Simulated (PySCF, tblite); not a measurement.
# C₂H₆Se₂: NMR shieldings, spin-spin couplings, relativistic core levels, part 2 of 3

tblite 0.8.0 and PySCF 2.14.0. Atoms count from 0. The steps go on from the part before.

### Step 8. NMR shieldings: PBE0/pcJ-1 Se:dyall-v2z, non-relativistic

What the job is given:

```
{"job": {"kind": "hnmr", "xc": "PBE0", "basis": {"default": "pcJ-1", "Se": "dyall-v2z"}, "rel": "nr"}, "charge": 0, "multiplicity": 1}
C      2.007186     0.020872    -0.007942
Se     0.758573     1.517940     0.045673
Se    -1.064931     0.507003     1.049898
C     -1.964970    -0.228523    -0.516210
H      2.935611     0.408006    -0.453903
H      1.613816    -0.790006    -0.634146
H      2.208891    -0.341413     1.007753
H     -2.198232     0.573529    -1.227410
H     -1.347237    -0.999332    -0.994184
H     -2.899206    -0.681690    -0.152364
```

Level: PBE0/pcJ-1 Se:dyall-v2z GIAO NMR shielding, non-relativistic, Gaussian nuclei, gas phase.

Standard output:

```text
non-relativistic SCF
coarse grid: 39856 points
cycle   1  E = -4882.2392376865  dE = -3.620e+01  |g| = 2.884e+00  |ddm| = 2.766e+00
cycle   2  E = -4882.2389506023  dE =  2.871e-04  |g| = 1.292e+00  |ddm| = 4.834e-01
cycle   3  E = -4882.2775248066  dE = -3.857e-02  |g| = 6.443e-01  |ddm| = 5.407e-01
cycle   4  E = -4882.3031434190  dE = -2.562e-02  |g| = 8.837e-02  |ddm| = 3.381e-01
cycle   5  E = -4882.3051258415  dE = -1.982e-03  |g| = 1.835e-02  |ddm| = 9.681e-02
cycle   6  E = -4882.3051946540  dE = -6.881e-05  |g| = 2.662e-03  |ddm| = 1.316e-02
cycle   7  E = -4882.3051962011  dE = -1.547e-06  |g| = 4.093e-04  |ddm| = 3.429e-03
final grid: 80800 points
cycle   8  E = -4882.3051230368  dE = -5.910e-08  |g| = 3.795e-04  |ddm| = 1.043e-03
cycle   9  E = -4882.3051230406  dE = -3.861e-09  |g| = 3.602e-04  |ddm| = 7.101e-04
cycle  10  E = -4882.3051230730  dE = -3.238e-08  |g| = 3.789e-05  |ddm| = 3.487e-04
cycle  11  E = -4882.3051230731  dE = -1.173e-10  |g| = 4.816e-06  |ddm| = 2.245e-05
converged SCF energy = -4882.3051230731
check of the scalar solution
cycle   1  E = -4882.3051230732  dE = -4.882e+03  |FDS-SDF| = 4.816e-06
cycle   2  E = -4882.3051230731  dE =  7.822e-11  |FDS-SDF| = 4.391e-06
converged, E = -4882.3051230731

Field gradients (au) and densities at the nuclei (bohr^-3)
atom        Vxx        Vyy        Vzz        centre      nuclear mean
  0 C     -0.0992    -0.1371     0.2364        125.211        125.208
  1 Se     1.6048     4.9938    -6.5986      26787.156      26766.781
  2 Se     1.6029     4.9941    -6.5971      26787.157      26766.782
  3 C     -0.0995    -0.1372     0.2367        125.211        125.208
  4 H     -0.1354    -0.1486     0.2840          0.467          0.467
  5 H     -0.1400    -0.1483     0.2883          0.471          0.471
  6 H     -0.1397    -0.1474     0.2871          0.470          0.470
  7 H     -0.1397    -0.1474     0.2871          0.469          0.469
  8 H     -0.1402    -0.1482     0.2885          0.471          0.471
  9 H     -0.1354    -0.1487     0.2841          0.467          0.467

Core orbital energies (eV)
atom   shell        mean    spread
  1 Se 1s       -12359.899   0.000
  1 Se 2s        -1583.284   0.000
  1 Se 3s         -214.734   0.000
  1 Se 4s          -19.914   0.000
  1 Se 2p        -1420.228   0.115
  1 Se 3p         -158.198   0.402
  1 Se 3d          -58.200   0.395
  2 Se 1s       -12359.899   0.000
  2 Se 2s        -1583.284   0.000
  2 Se 3s         -214.734   0.000
  2 Se 4s          -19.913   0.000
  2 Se 2p        -1420.228   0.115
  2 Se 3p         -158.198   0.401
  2 Se 3d          -58.200   0.396

Shielding tensors (ppm)
atom      isotropic    diamagn.    paramagn.     s11        s22        s33       span
  0 C       164.36      249.89      -85.54     135.40     168.89     188.77      53.38
  1 Se     1498.18     2998.48    -1500.30    1196.82    1251.88    2045.85     849.02
  2 Se     1501.22     2998.58    -1497.36    1204.75    1252.82    2046.10     841.34
  3 C       164.22      249.91      -85.70     134.69     169.15     188.81      54.12
  4 H        29.82       28.72        1.10      23.68      26.02      39.76      16.08
  5 H        29.11       29.55       -0.44      23.05      27.83      36.46      13.41
  6 H        29.24       28.93        0.31      23.73      26.91      37.09      13.36
  7 H        29.28       28.88        0.41      23.77      27.01      37.07      13.29
  8 H        29.07       29.53       -0.47      23.04      27.70      36.46      13.43
  9 H        29.81       28.73        1.08      23.66      26.01      39.75      16.08
```

Run time: 50 s. Hardware: 1 thread of Arm Neoverse V2, shared host; peak memory 1.3 GiB.

### Step 9. Spin-spin couplings: PBE0/pcJ-1 Se:dyall-v2z, non-relativistic

Settings changed since step 8:

```diff
@@ -1,2 +1,2 @@
-{"job": {"kind": "hnmr", "xc": "PBE0", "basis": {"default": "pcJ-1", "Se": "dyall-v2z"}, "rel": "nr"}, "charge": 0, "multiplicity": 1}
+{"job": {"kind": "hj", "xc": "PBE0", "basis": {"default": "pcJ-1", "Se": "dyall-v2z"}, "rel": "nr", "atoms": [1]}, "charge": 0, "multiplicity": 1}
 C      2.007186     0.020872    -0.007942
```

Level: PBE0/pcJ-1 Se:dyall-v2z indirect spin-spin coupling, non-relativistic, Gaussian nuclei, gas phase.

Standard output:

```text
non-relativistic SCF
coarse grid: 39856 points
cycle   1  E = -4882.2392376865  dE = -3.620e+01  |g| = 2.884e+00  |ddm| = 2.766e+00
cycle   2  E = -4882.2389506023  dE =  2.871e-04  |g| = 1.292e+00  |ddm| = 4.834e-01
cycle   3  E = -4882.2775248066  dE = -3.857e-02  |g| = 6.443e-01  |ddm| = 5.407e-01
cycle   4  E = -4882.3031434190  dE = -2.562e-02  |g| = 8.837e-02  |ddm| = 3.381e-01
cycle   5  E = -4882.3051258415  dE = -1.982e-03  |g| = 1.835e-02  |ddm| = 9.681e-02
cycle   6  E = -4882.3051946540  dE = -6.881e-05  |g| = 2.662e-03  |ddm| = 1.316e-02
cycle   7  E = -4882.3051962011  dE = -1.547e-06  |g| = 4.093e-04  |ddm| = 3.429e-03
final grid: 80800 points
cycle   8  E = -4882.3051230368  dE = -5.910e-08  |g| = 3.795e-04  |ddm| = 1.043e-03
cycle   9  E = -4882.3051230406  dE = -3.861e-09  |g| = 3.602e-04  |ddm| = 7.101e-04
cycle  10  E = -4882.3051230730  dE = -3.238e-08  |g| = 3.789e-05  |ddm| = 3.487e-04
cycle  11  E = -4882.3051230731  dE = -1.173e-10  |g| = 4.816e-06  |ddm| = 2.245e-05
converged SCF energy = -4882.3051230731
two-component SCF
cycle   1  E = -4882.3051230731  dE = -4.882e+03  |FDS-SDF| = 4.816e-06
cycle   2  E = -4882.3051230731  dE =  4.547e-11  |FDS-SDF| = 4.391e-06
converged, E = -4882.3051230731

Indirect spin-spin couplings
  i        j     bonds      J/Hz   K/1e19 T2/J   anisotropy/Hz
  1  77Se   0  13C    1      -91.93     -158.85       104.2
  1  77Se   2  77Se   1      -22.92      -52.00      -400.9
  1  77Se   3  13C    2        5.72        9.88        26.9
  1  77Se   4   1H    2       41.07       17.85       -23.1
  1  77Se   5   1H    2        5.17        2.25        21.2
  1  77Se   6   1H    2        5.44        2.37        22.0
  1  77Se   7   1H    3       -3.92       -1.70         6.8
  1  77Se   8   1H    3        7.83        3.40        -4.1
  1  77Se   9   1H    3        1.97        0.85        31.0
```

Wall time 1.8 min (1 thread of Arm Neoverse V2, shared host); peak memory 1.1 GiB.

### Step 10. NMR shieldings: PBE0/pcJ-1 Se:dyall-v2z, spin-free

Settings changed since step 9:

```diff
@@ -1,2 +1,2 @@
-{"job": {"kind": "hj", "xc": "PBE0", "basis": {"default": "pcJ-1", "Se": "dyall-v2z"}, "rel": "nr", "atoms": [1]}, "charge": 0, "multiplicity": 1}
+{"job": {"kind": "hnmr", "xc": "PBE0", "basis": {"default": "pcJ-1", "Se": "dyall-v2z"}, "rel": "sf"}, "charge": 0, "multiplicity": 1}
 C      2.007186     0.020872    -0.007942
```

Level: PBE0/pcJ-1 Se:dyall-v2z GIAO NMR shielding, spin-free X2C, Gaussian nuclei, gas phase.

Standard output:

```text
spin-free SCF
coarse grid: 39856 points
cycle   1  E = -4939.0329530144  dE = -3.315e-02  |g| = 3.590e-01  |ddm| = 2.637e+00
cycle   2  E = -4939.0353738760  dE = -2.421e-03  |g| = 2.462e-01  |ddm| = 3.755e-01
cycle   3  E = -4939.0449527085  dE = -9.579e-03  |g| = 1.022e-01  |ddm| = 2.034e-01
cycle   4  E = -4939.0472358970  dE = -2.283e-03  |g| = 2.294e-02  |ddm| = 1.077e-01
cycle   5  E = -4939.0473949553  dE = -1.591e-04  |g| = 3.872e-03  |ddm| = 3.242e-02
cycle   6  E = -4939.0473971134  dE = -2.158e-06  |g| = 8.193e-04  |ddm| = 3.053e-03
final grid: 80800 points
cycle   7  E = -4939.0475852668  dE = -1.110e-07  |g| = 1.266e-03  |ddm| = 1.387e-03
cycle   8  E = -4939.0475851135  dE =  1.533e-07  |g| = 1.224e-03  |ddm| = 1.517e-03
cycle   9  E = -4939.0475854322  dE = -3.186e-07  |g| = 2.678e-04  |ddm| = 1.092e-03
cycle  10  E = -4939.0475854487  dE = -1.659e-08  |g| = 1.388e-04  |ddm| = 2.851e-04
cycle  11  E = -4939.0475854506  dE = -1.816e-09  |g| = 3.032e-06  |ddm| = 7.452e-05
converged SCF energy = -4939.0475854506
check of the scalar solution
cycle   1  E = -4939.0475854506  dE = -4.939e+03  |FDS-SDF| = 3.032e-06
cycle   2  E = -4939.0475854506  dE = -1.000e-11  |FDS-SDF| = 2.365e-06
converged, E = -4939.0475854506

Field gradients (au) and densities at the nuclei (bohr^-3)
atom        Vxx        Vyy        Vzz        centre      nuclear mean
  0 C     -0.0988    -0.1373     0.2361        125.785        125.782
  1 Se     1.8121     5.2130    -7.0251      36601.722      36553.472
  2 Se     1.8103     5.2133    -7.0236      36601.722      36553.473
  3 C     -0.0990    -0.1374     0.2364        125.785        125.783
  4 H     -0.1355    -0.1486     0.2841          0.467          0.467
  5 H     -0.1402    -0.1481     0.2883          0.471          0.471
  6 H     -0.1399    -0.1473     0.2872          0.470          0.470
  7 H     -0.1398    -0.1473     0.2872          0.470          0.470
  8 H     -0.1404    -0.1481     0.2885          0.471          0.471
  9 H     -0.1356    -0.1486     0.2842          0.467          0.467
without picture change
  1 Se                          -7.2511                     58353.925
  2 Se                          -7.2495                     58353.926

Core orbital energies (eV)
atom   shell        mean    spread
  1 Se 1s       -12551.303   0.000
  1 Se 2s        -1627.457   0.000
  1 Se 3s         -222.014   0.000
  1 Se 4s          -20.288   0.000
  1 Se 2p        -1430.210   0.115
  1 Se 3p         -159.722   0.402
  1 Se 3d          -56.806   0.403
  2 Se 1s       -12551.302   0.000
  2 Se 2s        -1627.457   0.000
  2 Se 3s         -222.014   0.000
  2 Se 4s          -20.287   0.000
  2 Se 2p        -1430.209   0.115
  2 Se 3p         -159.722   0.402
  2 Se 3d          -56.806   0.403

Shielding tensors (ppm)
atom      isotropic    diamagn.    paramagn.     s11        s22        s33       span
  0 C       162.77      249.95      -87.18     133.22     166.79     188.30      55.08
  1 Se     1432.06     3011.11    -1579.05    1081.79    1194.59    2019.79     938.01
  2 Se     1435.21     3011.21    -1576.00    1090.84    1195.05    2019.75     928.91
  3 C       162.63      249.96      -87.33     132.51     167.04     188.34      55.83
  4 H        29.78       28.73        1.05      23.74      25.99      39.60      15.85
  5 H        29.06       29.59       -0.53      23.11      27.82      36.26      13.15
  6 H        29.20       28.96        0.23      23.78      26.91      36.90      13.12
  7 H        29.24       28.90        0.34      23.83      27.00      36.88      13.05
  8 H        29.02       29.57       -0.55      23.10      27.68      36.27      13.17
  9 H        29.76       28.74        1.02      23.73      25.98      39.58      15.85
```

It took 54 s on 1 thread of Arm Neoverse V2, shared host; peak memory 1.4 GiB.

### Step 11. NMR shieldings: PBE0/pcJ-1 Se:dyall-v2z, spin-free

Settings changed since step 10:

```diff
@@ -1,2 +1,2 @@
-{"job": {"kind": "hnmr", "xc": "PBE0", "basis": {"default": "pcJ-1", "Se": "dyall-v2z"}, "rel": "sf"}, "charge": 0, "multiplicity": 1}
+{"job": {"kind": "hnmr", "xc": "PBE0", "basis": {"default": "pcJ-1", "Se": "dyall-v2z"}, "rel": "sf", "two": true}, "charge": 0, "multiplicity": 1}
 C      2.007186     0.020872    -0.007942
```

Level: PBE0/pcJ-1 Se:dyall-v2z GIAO NMR shielding, X2C without spin-orbit coupling but with the spin-dependent field terms, Gaussian nuclei, gas phase.

Standard output:

```text
spin-free SCF
coarse grid: 39856 points
cycle   1  E = -4939.0329530144  dE = -3.315e-02  |g| = 3.590e-01  |ddm| = 2.637e+00
cycle   2  E = -4939.0353738760  dE = -2.421e-03  |g| = 2.462e-01  |ddm| = 3.755e-01
cycle   3  E = -4939.0449527085  dE = -9.579e-03  |g| = 1.022e-01  |ddm| = 2.034e-01
cycle   4  E = -4939.0472358970  dE = -2.283e-03  |g| = 2.294e-02  |ddm| = 1.077e-01
cycle   5  E = -4939.0473949553  dE = -1.591e-04  |g| = 3.872e-03  |ddm| = 3.242e-02
cycle   6  E = -4939.0473971134  dE = -2.158e-06  |g| = 8.193e-04  |ddm| = 3.053e-03
final grid: 80800 points
cycle   7  E = -4939.0475852668  dE = -1.110e-07  |g| = 1.266e-03  |ddm| = 1.387e-03
cycle   8  E = -4939.0475851135  dE =  1.533e-07  |g| = 1.224e-03  |ddm| = 1.517e-03
cycle   9  E = -4939.0475854322  dE = -3.186e-07  |g| = 2.678e-04  |ddm| = 1.092e-03
cycle  10  E = -4939.0475854487  dE = -1.659e-08  |g| = 1.388e-04  |ddm| = 2.851e-04
cycle  11  E = -4939.0475854506  dE = -1.816e-09  |g| = 3.032e-06  |ddm| = 7.452e-05
converged SCF energy = -4939.0475854506
two-component SCF
cycle   1  E = -4939.0475854501  dE = -4.939e+03  |FDS-SDF| = 3.032e-06
cycle   2  E = -4939.0475854501  dE = -6.366e-12  |FDS-SDF| = 2.365e-06
converged, E = -4939.0475854501

Field gradients (au) and densities at the nuclei (bohr^-3)
atom        Vxx        Vyy        Vzz        centre      nuclear mean
  0 C     -0.0988    -0.1373     0.2361        125.785        125.782
  1 Se     1.8121     5.2130    -7.0251      36601.722      36553.472
  2 Se     1.8103     5.2133    -7.0236      36601.722      36553.473
  3 C     -0.0990    -0.1374     0.2364        125.785        125.783
  4 H     -0.1355    -0.1486     0.2841          0.467          0.467
  5 H     -0.1402    -0.1481     0.2883          0.471          0.471
  6 H     -0.1399    -0.1473     0.2872          0.470          0.470
  7 H     -0.1398    -0.1473     0.2872          0.470          0.470
  8 H     -0.1404    -0.1481     0.2885          0.471          0.471
  9 H     -0.1356    -0.1486     0.2842          0.467          0.467
without picture change
  1 Se                          -7.2511                     58353.925
  2 Se                          -7.2495                     58353.926

Core orbital energies (eV)
atom   shell        mean    spread
  1 Se 1s       -12551.303   0.000
  1 Se 2s        -1627.457   0.000
  1 Se 3s         -222.014   0.000
  1 Se 4s          -20.288   0.000
  1 Se 2p1/2     -1430.259   0.000
  1 Se 2p3/2     -1430.185   0.080
  1 Se 3p1/2      -159.897   0.000
  1 Se 3p3/2      -159.635   0.279
  1 Se 3d3/2       -57.004   0.015
  1 Se 3d5/2       -56.674   0.148
  2 Se 1s       -12551.302   0.000
  2 Se 2s        -1627.457   0.000
  2 Se 3s         -222.014   0.000
  2 Se 4s          -20.287   0.000
  2 Se 2p1/2     -1430.259   0.000
  2 Se 2p3/2     -1430.184   0.080
  2 Se 3p1/2      -159.897   0.000
  2 Se 3p3/2      -159.634   0.279
  2 Se 3d3/2       -57.003   0.015
  2 Se 3d5/2       -56.674   0.149

Shielding tensors (ppm)
atom      isotropic    diamagn.    paramagn.     s11        s22        s33       span
  0 C       163.98      249.07      -85.09     134.42     168.01     189.50      55.08
  1 Se     1672.12     2870.35    -1198.23    1321.28    1435.36    2259.72     938.44
  2 Se     1675.27     2870.45    -1195.17    1330.33    1435.82    2259.68     929.35
  3 C       163.84      249.08      -85.24     133.71     168.27     189.54      55.82
  4 H        29.77       28.73        1.04      23.73      25.98      39.59      15.86
  5 H        29.05       29.59       -0.54      23.09      27.81      36.26      13.16
  6 H        29.19       28.96        0.23      23.77      26.90      36.89      13.13
  7 H        29.23       28.90        0.33      23.81      26.99      36.87      13.06
  8 H        29.01       29.57       -0.56      23.08      27.67      36.26      13.18
  9 H        29.75       28.74        1.02      23.72      25.97      39.58      15.86
```

It took 2.4 min on 1 thread of Arm Neoverse V2, shared host; peak memory 1.6 GiB.

### Step 12. Spin-spin couplings: PBE0/pcJ-1 Se:dyall-v2z, spin-free

Settings changed since step 11:

```diff
@@ -1,2 +1,2 @@
-{"job": {"kind": "hnmr", "xc": "PBE0", "basis": {"default": "pcJ-1", "Se": "dyall-v2z"}, "rel": "sf", "two": true}, "charge": 0, "multiplicity": 1}
+{"job": {"kind": "hj", "xc": "PBE0", "basis": {"default": "pcJ-1", "Se": "dyall-v2z"}, "rel": "sf", "atoms": [1]}, "charge": 0, "multiplicity": 1}
 C      2.007186     0.020872    -0.007942
```

Method: PBE0/pcJ-1 Se:dyall-v2z indirect spin-spin coupling, X2C without spin-orbit coupling, Gaussian nuclei, gas phase.

Standard output:

```text
spin-free SCF
coarse grid: 39856 points
cycle   1  E = -4939.0329530144  dE = -3.315e-02  |g| = 3.590e-01  |ddm| = 2.637e+00
cycle   2  E = -4939.0353738760  dE = -2.421e-03  |g| = 2.462e-01  |ddm| = 3.755e-01
cycle   3  E = -4939.0449527085  dE = -9.579e-03  |g| = 1.022e-01  |ddm| = 2.034e-01
cycle   4  E = -4939.0472358970  dE = -2.283e-03  |g| = 2.294e-02  |ddm| = 1.077e-01
cycle   5  E = -4939.0473949553  dE = -1.591e-04  |g| = 3.872e-03  |ddm| = 3.242e-02
cycle   6  E = -4939.0473971134  dE = -2.158e-06  |g| = 8.193e-04  |ddm| = 3.053e-03
final grid: 80800 points
cycle   7  E = -4939.0475852668  dE = -1.110e-07  |g| = 1.266e-03  |ddm| = 1.387e-03
cycle   8  E = -4939.0475851135  dE =  1.533e-07  |g| = 1.224e-03  |ddm| = 1.517e-03
cycle   9  E = -4939.0475854322  dE = -3.186e-07  |g| = 2.678e-04  |ddm| = 1.092e-03
cycle  10  E = -4939.0475854487  dE = -1.659e-08  |g| = 1.388e-04  |ddm| = 2.851e-04
cycle  11  E = -4939.0475854506  dE = -1.816e-09  |g| = 3.032e-06  |ddm| = 7.452e-05
converged SCF energy = -4939.0475854506
two-component SCF
cycle   1  E = -4939.0475854501  dE = -4.939e+03  |FDS-SDF| = 3.032e-06
cycle   2  E = -4939.0475854501  dE = -6.366e-12  |FDS-SDF| = 2.365e-06
converged, E = -4939.0475854501

Indirect spin-spin couplings
  i        j     bonds      J/Hz   K/1e19 T2/J   anisotropy/Hz
  1  77Se   0  13C    1     -111.32     -192.34       104.2
  1  77Se   2  77Se   1       50.78      115.19      -539.2
  1  77Se   3  13C    2        5.26        9.09        28.4
  1  77Se   4   1H    2       46.80       20.34       -24.3
  1  77Se   5   1H    2        6.86        2.98        23.4
  1  77Se   6   1H    2        7.34        3.19        24.2
  1  77Se   7   1H    3       -4.72       -2.05         7.5
  1  77Se   8   1H    3        8.55        3.72        -4.5
  1  77Se   9   1H    3       -0.36       -0.16        33.6
```

Wall time 2.1 min (1 thread of Arm Neoverse V2, shared host); peak memory 1.1 GiB.

(Continued in part 3 of 3.)
